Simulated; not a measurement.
# TiTeMo3: from a guess to a relaxed structure, part 2 of 3

Where does this trial cell of TiTeMo3 go when cell and atoms are let free?

DFT PBE, scalar-relativistic, plane waves, PAW. The steps go on from the part before.

## (3) A loose first relaxation

input.yaml, as its differences from that of step 2:

```diff
@@ -24 +24,6 @@
   eigenvalues: true
+relax:
+  adjacent_minimum: "off"
+  f_tol: 0.04
+  max_steps: 70
+  cell: { stress_tol: 0.4 }
```

Run with:

```
> dft run input.yaml --threads 1 --pin off --max-ram 2560MiB --backend cpu --events-out ev --progress --plain --runs-dir out
```

The program printed:

```text
Warning: RAYON_NUM_THREADS=1 ignored (pool sized by the plan → 1); use --threads N
Engine: dft, x86_64-unknown-linux-gnu
Pseudopotentials: kind: paw
Pseudopotential: Ti, paw, valence charge 12, recommended cutoff 420 eV (normal), Ti.paw
Pseudopotential: Te, paw, valence charge 16, recommended cutoff 420 eV (normal), Te.paw
Pseudopotential: Mo, paw, valence charge 14, recommended cutoff 420 eV (normal), Mo.paw
Functional definition: PBE
  parameter kappa = 0.804
  parameter beta = 0.06672455060314922
  exchange = pbe_x(kappa = kappa, mu = beta*pi^2/3)
  correlation = pbe_c(beta = beta)
Crystal: 5 atoms, lattice volume = 90.938 Å³
Basis set: ecut = 420 eV, 1791 PW (Γ), exchange–correlation on 64×64×64 points (8 copies of the dense FFT grid, shifted against one another)
Bands: 42, of which v1, the nominal top of the filled ones, is band 35 counted from 1 (34 counted from 0)
Symmetry: 48 space group operations
Space group: Pm-3m (ITA 221), of the structure as read, at distance tolerance 4.5e-5 Å
k-points: 10 of 64
Non-local potential: Ti, projectors of the file, l = 0: 3, l = 1: 2, l = 2: 3, l = 3: 1
Non-local potential: Te, projectors of the file, l = 0: 2, l = 1: 2, l = 2: 2, l = 3: 2
Non-local potential: Mo, projectors of the file, l = 0: 3, l = 1: 2, l = 2: 2, l = 3: 1
PAW form: soft (Blöchl's): semilocal exchange-correlation on the pseudo side does not see the compensation charge
PAW one-centre angular grid: Ti, 590 points (default); XC on 64 Gauss nodes
PAW one-centre angular grid: Te, 590 points (default); XC on 64 Gauss nodes
PAW one-centre angular grid: Mo, 590 points (default); XC on 64 Gauss nodes
Initial density: superposition of atomic densities (neutral atoms: chi_scale 0, normalization atom), corrected by the library's trained network
Initial wavefunctions: pseudopotential atomic-orbital guess
Functional: x = pbe(κ = 0.804, μ = 0.2195149727645171), c = pbe(β = 0.06672455060314922)
SCF iter   1: F=—  HF=-24336.176720 eV  |F-HF|=—  |Δ(HF+E_count)|=         —  Δρ=1.30e-2  dr2=1.41e-1  ethr=1.77e-3  ⟨swp⟩=5.4  Hψ=1533  notcnv=0
preconditioner: auto → Kerker (q_TF=auto, 2.612 Å⁻¹)  [metal: Δε(μ)=0.076 eV  Ē_g=4.657 eV  σ=0.100 eV  W_gap=0.37  n_scr=26 (ndim 8)  ℏωp=20.6 eV  f_vac=0.000  D(μ)=8.10/eV (n_scr^D=92)]
SCF iter   2: F=—  HF=-24336.161046 eV  |F-HF|=—  |Δ(HF+E_count)|=   1.57e-2  Δρ=6.91e-3  dr2=4.58e-2  ethr=2.02e-4  ⟨swp⟩=1.3  Hψ=511  notcnv=0
SCF iter   3: F=—  HF=-24336.153738 eV  |F-HF|=—  |Δ(HF+E_count)|=   7.31e-3  Δρ=1.17e-3  dr2=1.42e-3  ethr=6.54e-5  ⟨swp⟩=2.0  Hψ=507  notcnv=0  defer=1
SCF iter   4: F=—  HF=-24336.153679 eV  |F-HF|=—  |Δ(HF+E_count)|=   5.95e-5  Δρ=2.55e-4  dr2=5.53e-5  ethr=2.04e-6  ⟨swp⟩=2.0  Hψ=539  notcnv=0  defer=1
SCF iter   5: F=—  HF=-24336.153618 eV  |F-HF|=—  |Δ(HF+E_count)|=   6.06e-5  Δρ=7.96e-5  dr2=5.20e-6  ethr=7.90e-8  ⟨swp⟩=2.6  Hψ=679  notcnv=0  defer=3
SCF iter   6: F=—  HF=-24336.153618 eV  |F-HF|=—  |Δ(HF+E_count)|=   1.39e-7  Δρ=1.51e-5  dr2=2.11e-7  ethr=7.43e-9  ⟨swp⟩=2.0  Hψ=535  notcnv=0  defer=4
SCF iter   7: F=-24336.153618 eV  HF=-24336.153618 eV  |F-HF|=1.86e-9  |Δ(HF+E_count)|=   1.31e-8  Δρ=4.30e-6  dr2=1.59e-8  ethr=1.43e-10  ⟨swp⟩=9.6  Hψ=1794  notcnv=0
SCF 1 converged in 7 iterations: F = -24336.153618 eV  dr2 = 1.59e-8
relax step   1: F+E_penalty+E_count = -24336.15361790 eV  Δ(F+E_penalty+E_count) = +0.000e0 eV  max|allowed force component| = 3.555e-29 eV/Å  Δτ_max = 0.0000 Å  P = +44.775 GPa  Ω = 90.938 Å³  (7 SCF iters, dr2 threshold 1.00e-7 eV, accepted)
Crystal: 5 atoms, lattice volume = 104.897 Å³
Basis set: ecut = 420 eV, 2103 PW (Γ), exchange–correlation on 64×64×64 points (8 copies of the dense FFT grid, shifted against one another)
Initial density: handed on by an earlier stage of this run
Initial wavefunctions: those handed on with the density
iter 1 solved again at ethr=3.06e-4 eV; its pass at ethr=3.10e-3 eV (dr2=2.14e-1 eV) is discarded
SCF iter   1: F=—  HF=-24338.477104 eV  |F-HF|=—  |Δ(HF+E_count)|=         —  Δρ=1.10e-2  dr2=2.15e-1  ethr=3.06e-4  ⟨swp⟩=1.0  Hψ=2259  notcnv=0
preconditioner: auto → Kerker (q_TF=auto, 2.550 Å⁻¹)  [metal: Δε(μ)=0.029 eV  Ē_g=4.133 eV  σ=0.100 eV  W_gap=0.16  n_scr=26 (ndim 8)  ℏωp=19.2 eV  f_vac=0.000  D(μ)=10.87/eV (n_scr^D=146)]
SCF iter   2: F=—  HF=-24338.457386 eV  |F-HF|=—  |Δ(HF+E_count)|=   1.97e-2  Δρ=6.00e-3  dr2=6.33e-2  ethr=3.06e-4  ⟨swp⟩=1.1  Hψ=421  notcnv=0
SCF iter   3: F=—  HF=-24338.451980 eV  |F-HF|=—  |Δ(HF+E_count)|=   5.41e-3  Δρ=8.63e-4  dr2=6.53e-4  ethr=9.04e-5  ⟨swp⟩=2.1  Hψ=519  notcnv=0
SCF iter   4: F=—  HF=-24338.452052 eV  |F-HF|=—  |Δ(HF+E_count)|=   7.24e-5  Δρ=2.62e-4  dr2=7.95e-5  ethr=9.32e-7  ⟨swp⟩=3.0  Hψ=826  notcnv=0
SCF iter   5: F=—  HF=-24338.452202 eV  |F-HF|=—  |Δ(HF+E_count)|=   1.50e-4  Δρ=5.85e-5  dr2=2.77e-6  ethr=1.14e-7  ⟨swp⟩=1.8  Hψ=551  notcnv=0
SCF iter   6: F=-24338.452203 eV  HF=-24338.452203 eV  |F-HF|=1.59e-9  |Δ(HF+E_count)|=   6.34e-7  Δρ=1.37e-5  dr2=1.79e-7  ethr=7.14e-10  ⟨swp⟩=7.1  Hψ=1823  notcnv=0
SCF 2 converged in 6 iterations: F = -24338.452203 eV  dr2 = 1.79e-7
relax step   2: F+E_penalty+E_count = -24338.45220290 eV  Δ(F+E_penalty+E_count) = -2.299e0 eV  max|allowed force component| = 3.934e-29 eV/Å  Δτ_max = 0.0000 Å  P = +11.763 GPa  Ω = 104.897 Å³  energy of the carried Pulay correction = -4.044e-3 eV  (6 SCF iters, dr2 threshold 5.00e-7 eV, accepted)
Crystal: 5 atoms, lattice volume = 110.955 Å³
Basis set: ecut = 420 eV, 2109 PW (Γ), exchange–correlation on 64×64×64 points (8 copies of the dense FFT grid, shifted against one another)
iter 1 solved again at ethr=8.70e-5 eV; its pass at ethr=3.10e-3 eV (dr2=6.09e-2 eV) is discarded
SCF iter   1: F=—  HF=-24338.728961 eV  |F-HF|=—  |Δ(HF+E_count)|=         —  Δρ=5.28e-3  dr2=6.19e-2  ethr=8.70e-5  ⟨swp⟩=1.0  Hψ=1977  notcnv=0
preconditioner: auto → Kerker (q_TF=auto, 2.527 Å⁻¹)  [metal: Δε(μ)=0.047 eV  Ē_g=3.963 eV  σ=0.100 eV  W_gap=0.25  n_scr=26 (ndim 8)  ℏωp=18.7 eV  f_vac=0.000  D(μ)=11.28/eV (n_scr^D=146)]
SCF iter   2: F=—  HF=-24338.723565 eV  |F-HF|=—  |Δ(HF+E_count)|=   5.40e-3  Δρ=2.73e-3  dr2=1.62e-2  ethr=8.70e-5  ⟨swp⟩=1.1  Hψ=421  notcnv=0
SCF iter   3: F=—  HF=-24338.722225 eV  |F-HF|=—  |Δ(HF+E_count)|=   1.34e-3  Δρ=3.87e-4  dr2=1.10e-4  ethr=2.32e-5  ⟨swp⟩=1.9  Hψ=485  notcnv=0
SCF iter   4: F=—  HF=-24338.722512 eV  |F-HF|=—  |Δ(HF+E_count)|=   2.87e-4  Δρ=1.12e-4  dr2=2.59e-5  ethr=1.57e-7  ⟨swp⟩=2.5  Hψ=754  notcnv=0
SCF iter   5: F=—  HF=-24338.722513 eV  |F-HF|=—  |Δ(HF+E_count)|=   7.74e-7  Δρ=2.93e-5  dr2=1.20e-6  ethr=3.69e-8  ⟨swp⟩=1.9  Hψ=574  notcnv=0
SCF iter   6: F=-24338.722513 eV  HF=-24338.722513 eV  |F-HF|=1.35e-7  |Δ(HF+E_count)|=   2.06e-7  Δρ=1.00e-5  dr2=1.60e-7  ethr=7.14e-10  ⟨swp⟩=6.5  Hψ=1628  notcnv=0
SCF 3 converged in 6 iterations: F = -24338.722513 eV  dr2 = 1.60e-7
relax step   3: F+E_penalty+E_count = -24338.72251259 eV  Δ(F+E_penalty+E_count) = -2.703e-1 eV  max|allowed force component| = 2.819e-29 eV/Å  Δτ_max = 0.0000 Å  P = +3.034 GPa  Ω = 110.955 Å³  energy of the carried Pulay correction = -5.626e-3 eV  (6 SCF iters, dr2 threshold 5.00e-7 eV, accepted)
Crystal: 5 atoms, lattice volume = 113.227 Å³
Basis set: ecut = 420 eV, 2205 PW (Γ), exchange–correlation on 64×64×64 points (8 copies of the dense FFT grid, shifted against one another)
iter 1 solved again at ethr=1.45e-5 eV; its pass at ethr=3.10e-3 eV (dr2=1.01e-2 eV) is discarded
SCF iter   1: F=—  HF=-24338.746309 eV  |F-HF|=—  |Δ(HF+E_count)|=         —  Δρ=2.07e-3  dr2=1.03e-2  ethr=1.45e-5  ⟨swp⟩=1.8  Hψ=1910  notcnv=0
preconditioner: auto → Kerker (q_TF=auto, 2.518 Å⁻¹)  [metal: Δε(μ)=0.052 eV  Ē_g=3.905 eV  σ=0.100 eV  W_gap=0.28  n_scr=26 (ndim 8)  ℏωp=18.5 eV  f_vac=0.000  D(μ)=11.37/eV (n_scr^D=146)]
SCF iter   2: F=—  HF=-24338.745474 eV  |F-HF|=—  |Δ(HF+E_count)|=   8.35e-4  Δρ=1.04e-3  dr2=2.55e-3  ethr=1.45e-5  ⟨swp⟩=1.1  Hψ=421  notcnv=0
SCF iter   3: F=—  HF=-24338.745275 eV  |F-HF|=—  |Δ(HF+E_count)|=   1.99e-4  Δρ=1.54e-4  dr2=2.07e-5  ethr=3.64e-6  ⟨swp⟩=1.9  Hψ=470  notcnv=0
SCF iter   4: F=—  HF=-24338.745572 eV  |F-HF|=—  |Δ(HF+E_count)|=   2.97e-4  Δρ=4.72e-5  dr2=3.55e-6  ethr=2.95e-8  ⟨swp⟩=2.2  Hψ=721  notcnv=0
iter 5 did not close the SCF: its close was put off for the readings that it lacked (scf_convergence_deferred on its scf_iter line)
SCF iter   5: F=-24338.745572 eV  HF=-24338.745572 eV  |F-HF|=9.76e-8  |Δ(HF+E_count)|=   2.16e-7  Δρ=1.30e-5  dr2=2.76e-7  ethr=5.07e-9  ⟨swp⟩=2.2  Hψ=735  notcnv=0
SCF iter   6: F=-24338.745573 eV  HF=-24338.745573 eV  |F-HF|=9.67e-9  |Δ(HF+E_count)|=   5.14e-8  Δρ=3.35e-6  dr2=1.55e-8  ethr=3.94e-10  ⟨swp⟩=3.2  Hψ=1401  notcnv=0
SCF 4 converged in 6 iterations: F = -24338.745573 eV  dr2 = 1.55e-8
relax step   4: F+E_penalty+E_count = -24338.74557252 eV  Δ(F+E_penalty+E_count) = -2.306e-2 eV  max|allowed force component| = 2.251e-29 eV/Å  Δτ_max = 0.0000 Å  P = +0.346 GPa  Ω = 113.227 Å³  energy of the carried Pulay correction = -6.196e-3 eV  (6 SCF iters, dr2 threshold 5.00e-7 eV, accepted)
Basis set: ecut = 420 eV, 2205 PW (Γ), exchange–correlation on 72×72×72 points (8 copies of the dense FFT grid, shifted against one another)
Initial wavefunctions: pseudopotential atomic-orbital guess (no wavefunctions were taken with the density)
iter 1 solved again at ethr=4.00e-7 eV; its pass at ethr=3.10e-3 eV (dr2=2.80e-4 eV) is discarded
SCF iter   1: F=—  HF=-24338.754275 eV  |F-HF|=—  |Δ(HF+E_count)|=         —  Δρ=5.36e-4  dr2=2.54e-5  ethr=4.00e-7  ⟨swp⟩=3.8  Hψ=2684  notcnv=0
preconditioner: auto → Kerker (q_TF=auto, 2.518 Å⁻¹)  [metal: Δε(μ)=0.052 eV  Ē_g=3.909 eV  σ=0.100 eV  W_gap=0.28  n_scr=26 (ndim 8)  ℏωp=18.5 eV  f_vac=0.000  D(μ)=11.26/eV (n_scr^D=146)]
SCF iter   2: F=—  HF=-24338.754911 eV  |F-HF|=—  |Δ(HF+E_count)|=   6.36e-4  Δρ=2.71e-4  dr2=4.51e-6  ethr=3.63e-8  ⟨swp⟩=2.0  Hψ=738  notcnv=0
SCF iter   3: F=—  HF=-24338.755141 eV  |F-HF|=—  |Δ(HF+E_count)|=   2.30e-4  Δρ=4.59e-5  dr2=5.74e-7  ethr=6.44e-9  ⟨swp⟩=2.1  Hψ=740  notcnv=0
SCF iter   4: F=—  HF=-24338.755146 eV  |F-HF|=—  |Δ(HF+E_count)|=   5.07e-6  Δρ=4.34e-6  dr2=3.89e-8  ethr=8.20e-10  ⟨swp⟩=2.2  Hψ=507  notcnv=0
SCF iter   5: F=—  HF=-24338.755146 eV  |F-HF|=—  |Δ(HF+E_count)|=   3.84e-9  Δρ=2.16e-6  dr2=1.14e-8  ethr=5.56e-11  ⟨swp⟩=1.9  Hψ=459  notcnv=0
SCF iter   6: F=-24338.755146 eV  HF=-24338.755146 eV  |F-HF|=2.62e-10  |Δ(HF+E_count)|=  5.89e-10  Δρ=3.72e-7  dr2=2.78e-10  ethr=4.57e-12  ⟨swp⟩=3.8  Hψ=1429  notcnv=0
SCF 5 converged in 6 iterations: F = -24338.755146 eV  dr2 = 2.78e-10
relax step   5: F+E_penalty+E_count = -24338.75514605 eV  Δ(F+E_penalty+E_count) = -9.574e-3 eV  max|allowed force component| = 1.344e-29 eV/Å  Δτ_max = 0.0000 Å  P = +0.497 GPa  Ω = 113.227 Å³  stress off target by 4.97e-1 GPa  SCF on the basis re-selected at this cell (its energy is not comparable with the rows above)  (6 SCF iters)
basis re-selected at this cell: Δ(F+E_penalty+E_count) = -9.574e-3 eV, ΔP = +0.151 GPa vs the last step (what re-selecting the basis moved, of the pressure what is left beyond the Pulay correction that the steps carried, after the strain that the cell walked since its last selection, with what the two solves' SCF thresholds leave and, on support functions, any second-order correction that the steps lacked; it is no measure of the basis error at this ecutwfc). The dense FFT grid was sized anew with the basis: this SCF ran on 36×36×36 points, the steps before it on 32×32×32, so part of this shift can come from that change (see relax.cell in the input reference). This SCF's stress stands 4.97e-1 GPa from its target on what of the cell is left free (relax.cell.stress_tol is 4.00e-1 GPa) and its largest allowed force component is 1.34e-29 eV/Å (relax.f_tol is 4.00e-2 eV/Å): not within both, so this SCF does not close the relaxation
Crystal: 5 atoms, lattice volume = 113.657 Å³
iter 1 solved again at ethr=5.19e-7 eV; its pass at ethr=3.10e-3 eV (dr2=3.64e-4 eV) is discarded
SCF iter   1: F=—  HF=-24338.755847 eV  |F-HF|=—  |Δ(HF+E_count)|=         —  Δρ=3.95e-4  dr2=3.84e-4  ethr=5.19e-7  ⟨swp⟩=2.4  Hψ=1922  notcnv=0
preconditioner: auto → Kerker (q_TF=auto, 2.517 Å⁻¹)  [metal: Δε(μ)=0.052 eV  Ē_g=3.897 eV  σ=0.100 eV  W_gap=0.28  n_scr=26 (ndim 8)  ℏωp=18.4 eV  f_vac=0.000  D(μ)=11.32/eV (n_scr^D=146)]
SCF iter   2: F=—  HF=-24338.755786 eV  |F-HF|=—  |Δ(HF+E_count)|=   6.04e-5  Δρ=1.94e-4  dr2=9.00e-5  ethr=5.19e-7  ⟨swp⟩=1.1  Hψ=421  notcnv=0
SCF iter   3: F=—  HF=-24338.755779 eV  |F-HF|=—  |Δ(HF+E_count)|=   7.00e-6  Δρ=3.05e-5  dr2=1.25e-6  ethr=1.29e-7  ⟨swp⟩=1.8  Hψ=459  notcnv=0
iter 4 did not close the SCF: its close was put off for the readings that it lacked (scf_convergence_deferred on its scf_iter line)
SCF iter   4: F=-24338.755779 eV  HF=-24338.755779 eV  |F-HF|=2.35e-8  |Δ(HF+E_count)|=   2.44e-8  Δρ=8.43e-6  dr2=8.68e-8  ethr=1.79e-9  ⟨swp⟩=2.2  Hψ=596  notcnv=0
iter 5 did not close the SCF: its close was put off for the readings that it lacked (scf_convergence_deferred on its scf_iter line)
SCF iter   5: F=-24338.755779 eV  HF=-24338.755779 eV  |F-HF|=1.02e-10  |Δ(HF+E_count)|=   1.29e-8  Δρ=2.23e-6  dr2=5.14e-9  ethr=1.24e-10  ⟨swp⟩=2.5  Hψ=700  notcnv=0
SCF iter   6: F=-24338.755779 eV  HF=-24338.755779 eV  |F-HF|=1.02e-10  |Δ(HF+E_count)|=   1.80e-9  Δρ=5.52e-7  dr2=3.49e-10  ethr=7.34e-12  ⟨swp⟩=1.2  Hψ=1177  notcnv=0
SCF 6 converged in 6 iterations: F = -24338.755779 eV  dr2 = 3.49e-10
relax step   6: F+E_penalty+E_count = -24338.75577933 eV  Δ(F+E_penalty+E_count) = -6.333e-4 eV  max|allowed force component| = 8.388e-30 eV/Å  Δτ_max = 0.0000 Å  P = +0.031 GPa  Ω = 113.657 Å³  energy of the carried Pulay correction = -7.433e-5 eV  (6 SCF iters, dr2 threshold 5.00e-7 eV, accepted)
iter 1 solved again at ethr=2.99e-7 eV; its pass at ethr=3.10e-3 eV (dr2=2.09e-4 eV) is discarded
SCF iter   1: F=—  HF=-24338.755818 eV  |F-HF|=—  |Δ(HF+E_count)|=         —  Δρ=1.11e-4  dr2=3.27e-7  ethr=2.99e-7  ⟨swp⟩=3.9  Hψ=2712  notcnv=0
preconditioner: auto → Kerker (q_TF=auto, 2.517 Å⁻¹)  [metal: Δε(μ)=0.052 eV  Ē_g=3.898 eV  σ=0.100 eV  W_gap=0.28  n_scr=26 (ndim 8)  ℏωp=18.4 eV  f_vac=0.000  D(μ)=11.30/eV (n_scr^D=146)]
SCF iter   2: F=—  HF=-24338.755839 eV  |F-HF|=—  |Δ(HF+E_count)|=   2.07e-5  Δρ=5.64e-5  dr2=8.66e-8  ethr=4.68e-10  ⟨swp⟩=2.8  Hψ=779  notcnv=0
SCF iter   3: F=—  HF=-24338.755854 eV  |F-HF|=—  |Δ(HF+E_count)|=   1.58e-5  Δρ=7.81e-6  dr2=3.84e-9  ethr=1.24e-10  ⟨swp⟩=1.2  Hψ=422  notcnv=0
iter 4 did not close the SCF: its close was put off for the readings that it lacked (scf_convergence_deferred on its scf_iter line)
SCF iter   4: F=-24338.755855 eV  HF=-24338.755855 eV  |F-HF|=7.71e-10  |Δ(HF+E_count)|=   3.03e-7  Δρ=5.98e-7  dr2=8.18e-10  ethr=5.48e-12  ⟨swp⟩=1.8  Hψ=470  notcnv=0
iter 5 did not close the SCF: its close was put off for the readings that it lacked (scf_convergence_deferred on its scf_iter line)
SCF iter   5: F=-24338.755855 eV  HF=-24338.755855 eV  |F-HF|=5.09e-11  |Δ(HF+E_count)|=  3.27e-11  Δρ=1.65e-7  dr2=6.31e-11  ethr=1.17e-12  ⟨swp⟩=1.8  Hψ=438  notcnv=0
SCF iter   6: F=-24338.755855 eV  HF=-24338.755855 eV  |F-HF|=0.00e0  |Δ(HF+E_count)|=    0.00e0  Δρ=2.50e-8  dr2=1.27e-12  ethr=1.00e-12  ⟨swp⟩=2.5  Hψ=1041  notcnv=0
SCF 7 converged in 6 iterations: F = -24338.755855 eV  dr2 = 1.27e-12
relax step   7: F+E_penalty+E_count = -24338.75585463 eV  Δ(F+E_penalty+E_count) = -7.530e-5 eV  max|allowed force component| = 5.811e-30 eV/Å  Δτ_max = 0.0000 Å  P = +0.030 GPa  Ω = 113.657 Å³  stress off target by 3.02e-2 GPa  SCF on the basis re-selected at this cell (its energy is not comparable with the rows above)  (6 SCF iters)
basis re-selected at this cell: Δ(F+E_penalty+E_count) = -7.530e-5 eV, ΔP = -0.001 GPa vs the last step (what re-selecting the basis moved, of the pressure what is left beyond the Pulay correction that the steps carried, after the strain that the cell walked since its last selection, with what the two solves' SCF thresholds leave and, on support functions, any second-order correction that the steps lacked; it is no measure of the basis error at this ecutwfc). This SCF's stress stands 3.02e-2 GPa from its target on what of the cell is left free (relax.cell.stress_tol is 4.00e-1 GPa) and its largest allowed force component is 5.81e-30 eV/Å (relax.f_tol is 4.00e-2 eV/Å): within both
SCF converged after 6 iterations
Free energy (F): -24338.755855 eV
Harris-Foulkes:  -24338.755855 eV  (|F-HF|=0.00e0)
Internal energy: -24338.699333 eV  (E = F + TS)
E sigma→0 (E₀):  -24338.727594 eV
Entropy (-TS):   -0.056521 eV (-11.304 meV/atom)
Fermi energy:    12.750160 eV
--- Per-component energies (eV) ---
  E_band       = -882.495005
  E_kinetic    = 1769.322492
  E_local      = -6010.390449  (includes V_loc(G=0)·N_el)
  E_nonlocal   = 134.741652
  E_hartree    = 2556.511331
  E_xc         = -764.977327
  E_vxc        = -903.453572  (∫ρ·V_xc dr)
  E_paw        = -15316.937990  (= ΣΔE_a)
  E_vpaw       = -985.737918  (= ΣTr[D̂ρ^β])
  E_aug_tail   = 0.000104  (compensation charges beyond the density's cutoff)
  E_ewald      = -6706.969147
  E_smearing   = -0.056521  (= −TS)
  E_closure    = -0.000000  (closes the sum)
  Σ components = -24338.755855   (vs F -24338.755855, Δ=0.00e0)
--- Forces (eV/Å), atoms counted from 1 ---
  atom   1  Ti     0.00000000     0.00000000    -0.00000000
  atom   2  Te    -0.00000000    -0.00000000     0.00000000
  atom   3  Mo    -0.00000000    -0.00000000    -0.00000000
  atom   4  Mo     0.00000000     0.00000000     0.00000000
  atom   5  Mo    -0.00000000    -0.00000000     0.00000000
  max |Σ_I F_I| component: 1.05e-29 eV/Å
--- Stress (GPa, compression-positive) ---
        0.030158      -0.000000      -0.000000
       -0.000000       0.030158      -0.000000
       -0.000000      -0.000000       0.030158
  P = ⅓ Tr σ = 0.0302 GPa (0.302 kbar)
--- Band table (eV; the first three rows and the last of 10) ---
  k-point 0: bands = ["-48.0416", "-48.0210", "-48.0210", "-45.0967", "-25.0526", "-25.0526", "-24.9338", "-24.9338", "-24.9338", "-22.3870", "-22.3870", "-22.3870", "-22.0576", "-22.0576", "-22.0576", "-22.0533", "-22.0533", "-22.0533", "-21.2744", "-21.2744", "-21.2744", "-1.2861", "8.6051", "9.5517", "9.5517", "9.5517", "10.0471", "10.0471", "10.0471", "10.6561", "10.6561", "12.3955", "12.3955", "12.3955", "12.3992", "12.3992", "14.1058", "14.1058", "14.3013", "14.3013", "14.3013", "14.5120"]
  k-point 1: bands = ["-48.0387", "-48.0229", "-48.0210", "-45.0967", "-25.1387", "-25.0526", "-24.9372", "-24.9372", "-24.9338", "-22.3821", "-22.3821", "-22.2809", "-22.0621", "-22.0565", "-22.0565", "-22.0539", "-22.0534", "-22.0534", "-21.2762", "-21.2751", "-21.2751", "-0.9859", "7.6529", "8.9487", "8.9487", "9.1378", "10.1796", "10.6786", "10.6786", "10.7527", "10.9982", "12.1535", "12.4358", "12.6032", "12.6032", "12.7904", "13.8378", "13.9425", "13.9425", "13.9812", "14.1639", "14.3022"]
  k-point 2: bands = ["-48.0347", "-48.0260", "-48.0210", "-45.0967", "-25.2190", "-25.0526", "-24.9405", "-24.9405", "-24.9338", "-22.3773", "-22.3773", "-22.1711", "-22.0760", "-22.0547", "-22.0547", "-22.0544", "-22.0542", "-22.0542", "-21.2781", "-21.2759", "-21.2759", "-0.6297", "6.4206", "8.6355", "8.6355", "10.0081", "10.2699", "10.3471", "11.0145", "11.0145", "11.4983", "11.8815", "12.4710", "12.5501", "13.0299", "13.0299", "13.2601", "13.2601", "13.4381", "13.4816", "14.0470", "14.3030"]
  k-point 9: bands = ["-48.0260", "-48.0260", "-48.0260", "-45.0967", "-25.2886", "-25.2886", "-24.9474", "-24.9474", "-24.9474", "-22.5755", "-22.1043", "-22.1043", "-22.1043", "-22.0074", "-22.0074", "-22.0074", "-21.9777", "-21.9777", "-21.2739", "-21.2739", "-21.2739", "0.9209", "5.8815", "5.8815", "5.8815", "10.0994", "11.1849", "11.1849", "11.1849", "11.8900", "11.8900", "11.8900", "12.7807", "12.7807", "12.7807", "12.7986", "12.7986", "13.8349", "13.8349", "13.8349", "14.2224", "14.2224"]
--- Relaxed structure (5 steps of the walk, 5 accepted, 2 SCFs on fresh bases) ---
  F+E_penalty+E_count = -24338.75585463 eV   max|allowed force component| = 5.811e-30 eV/Å   (the final SCF, on the basis selected at the relaxed cell)
  cell:  # Å, volume = 113.6569 Å³
    - [4.843938246002093, 6.399704711036751e-34, 8.987673073807098e-34]
    - [-1.3040150665121906e-34, 4.843938246002093, 4.493836536903549e-34]
    - [6.419766481290785e-34, 3.851859888774472e-34, 4.843938246002093]
  atoms:
    - { symbol: Ti, position: [-1.710877940383674e-35, -7.807135324636731e-38, 1.0037745413021478e-36] }
    - { symbol: Te, position: [0.5, 0.5, 0.5] }
    - { symbol: Mo, position: [5.97803504595765e-36, 0.5, 0.5] }
    - { symbol: Mo, position: [0.5, 2.007549082606347e-37, 0.5] }
    - { symbol: Mo, position: [0.5, 0.5, -3.3459151375393837e-37] }
```

It took 27 s on 1 thread of AMD EPYC (Zen 3), shared host; peak memory 0.44 GiB.

Relaxation path:

| step | energy from step 1 (eV/cell) | largest force component (eV/Å) | pressure (GPa) | volume (Å³) |
| --- | --- | --- | --- | --- |
| 1 | 0.0000 | 0.0000 | 44.78 | 90.94 |
| 2 | -2.2986 | 0.0000 | 11.76 | 104.90 |
| 3 | -2.5689 | 0.0000 | 3.03 | 110.95 |
| 4 | -2.5920 | 0.0000 | 0.35 | 113.23 |
| 5 | -2.6015 | 0.0000 | 0.50 | 113.23 |
| 6 | -2.6022 | 0.0000 | 0.03 | 113.66 |
| 7 | -2.6022 | 0.0000 | 0.03 | 113.66 |

Step 1 is the start. Steps 5, 7 each repeat the geometry before them on a plane-wave basis chosen anew, so the energy can jump there without any move.

|  | before | after | change |
| --- | --- | --- | --- |
| a (Å) | 4.497 | 4.844 | +7.7 % |
| b (Å) | 4.497 | 4.844 | +7.7 % |
| c (Å) | 4.497 | 4.844 | +7.7 % |
| volume (Å³/atom) | 18.19 | 22.73 | +25.0 % |
| shortest distance (Å) | 2.248 | 2.422 | +7.7 % |
| space group (0.01 Å) | Pm-3m | Pm-3m | same |

The run keeps the 48 symmetry operations of the start, so it could not have lowered the symmetry.

(Part 2 of 3 ends here.)
